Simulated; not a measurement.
# SnS (SMILES [S][Sn]): revPBE/def2-TZVP (core potential)

What is the electronic atomisation energy of SnS at revPBE/def2-TZVP (core potential)? 

The calculation is run with an electronic-structure code.

37 further runs of the same task are left out: 1 that didn't finish, 36 set aside as unsound or not needed.

**1. The structure to begin with**

The species is SnS (2 atoms), meant as a singlet with charge 0. SMILES: `[S][Sn]`. Geometry: the measured bond length.

Bond lengths: S1–Sn2 2.209 Å.

**2. The energy at revPBE/def2-TZVP (core potential)**

The input, molecule.yaml:

```yaml
crystal:
  periodic: [false, false, false]
  atoms:
    - {symbol: S, position_ang: [0.000000, 0.000000, 0.000000]}
    - {symbol: Sn, position_ang: [0.000000, 0.000000, 2.209026]}
basis:
  gaussian:
    orbitals: def2-TZVP
hamiltonian:
  xc: {name: revPBE}
accuracy: high
output: {orbitals: {seedname: orbitals}}
```

Command:

```bash
$ dft run molecule.yaml --threads 1 --pin off --max-ram 3480MiB --events-out events.jsonl --progress --plain --runs-dir runs
```

What it wrote:

```text
Warning: RAYON_NUM_THREADS=1 ignored (pool sized by the plan → 1); use --threads N
Functional definition: revPBE
  name "revPBE"
  parameter kappa = 1.245
  parameter beta = 0.06672455060314922
  exchange = pbe_x(kappa = kappa, mu = beta*pi^2/3)
  correlation = pbe_c(beta = beta)
1408 factors; integrals over basis functions are off by at most 3.1e-9 eV
mean field evaluation 1: about -16663.8408 eV, gradient 3.4e1 eV
mean field evaluation 2: about -16595.7263 eV, gradient 1.2e2 eV
mean field evaluation 4: about -16667.5657 eV, gradient 8.6e0 eV
mean field evaluation 8: about -16667.8059 eV, gradient 7.2e-1 eV
mean field evaluation 16: about -16667.8079 eV, gradient 1.5e-4 eV
mean field -16667.80791036 eV, -612.5306428597 hartree, gradient 7.4e-8 eV, S^2 0.000000; 0 other end points of the search recorded, 0 dependent functions left out
reference -16667.80791347 eV, -612.5306429742 hartree; 19, 19 occupied and 68, 68 virtual orbitals, 1408 factors
Total energy: -16667.80791347 eV, -612.5306429742 hartree
```

Wall time 3.9 s (1 thread of Arm Neoverse V2, shared host); peak memory 0.17 GiB.

**3. The S atom at the same level**

The input, molecule.yaml:

```yaml
crystal:
  periodic: [false, false, false]
  atoms:
    - {symbol: S, position_ang: [0.000000, 0.000000, 0.000000]}
basis:
  gaussian:
    orbitals: def2-TZVP
magnetization:
  spin_polarized: true
  initial_magnetization: 2
hamiltonian:
  xc: {name: revPBE}
accuracy: high
```

Command:

```bash
$ dft run molecule.yaml --threads 1 --pin off --max-ram 3480MiB --events-out events.jsonl --progress --plain --runs-dir runs
```

What it wrote:

```text
Warning: RAYON_NUM_THREADS=1 ignored (pool sized by the plan → 1); use --threads N
Functional definition: revPBE
  name "revPBE"
  parameter kappa = 1.245
  parameter beta = 0.06672455060314922
  exchange = pbe_x(kappa = kappa, mu = beta*pi^2/3)
  correlation = pbe_c(beta = beta)
366 factors; integrals over basis functions are off by at most 2.7e-9 eV
mean field evaluation 1: about -10831.0953 eV, gradient 5.2e0 eV
mean field evaluation 2: about -10831.2159 eV, gradient 3.4e0 eV
mean field evaluation 4: about -10831.2632 eV, gradient 8.9e-2 eV
mean field evaluation 8: about -10831.2626 eV, gradient 1.6e-3 eV
mean field evaluation 16: about -10830.9840 eV, gradient 6.4e0 eV
mean field evaluation 32: about -10831.2626 eV, gradient 7.5e-4 eV
mean field -10831.26259382 eV, -398.0415586293 hartree, gradient 3.5e-8 eV, S^2 2.004142; 3 other end points of the search recorded, 0 dependent functions left out
reference -10831.26259602 eV, -398.0415587101 hartree; 9, 7 occupied and 28, 30 virtual orbitals, 366 factors
Total energy: -10831.26259602 eV, -398.0415587101 hartree
```

It took 1.7 s on 1 thread of Arm Neoverse V2, shared host.

**4. The Sn atom at the same level**

The input, input.yaml:

```yaml
basis:
  gaussian: {orbitals: def2-TZVP}
crystal:
  periodic: [false, false, false]
  atoms:
    - {symbol: Sn, position_ang: [0.000000, 0.000000, 0.000000]}
magnetization: {spin_polarized: true, initial_magnetization: 2}
hamiltonian: {xc: {name: revPBE}}
accuracy: high
```

Run the same way, it converges to -214.30325 Eh (log not shown).

**5. Outcome**

Level: revPBE/def2-TZVP (core potential).

```
                     quantity          value
       molecule: total energy  -612.53064 Eh
        molecule: HOMO energy       -6.26 eV
        molecule: LUMO energy       -3.06 eV
      molecule: HOMO–LUMO gap        3.20 eV
         S atom: total energy  -398.04156 Eh
                 S atom: ⟨S²⟩          2.004
        Sn atom: total energy  -214.30325 Eh
                Sn atom: ⟨S²⟩          2.002
electronic atomisation energy       5.057 eV
```

In words: Taking the molecule apart into free atoms costs 5.06 eV (488 kJ/mol), before zero-point energy and without spin-orbit coupling.
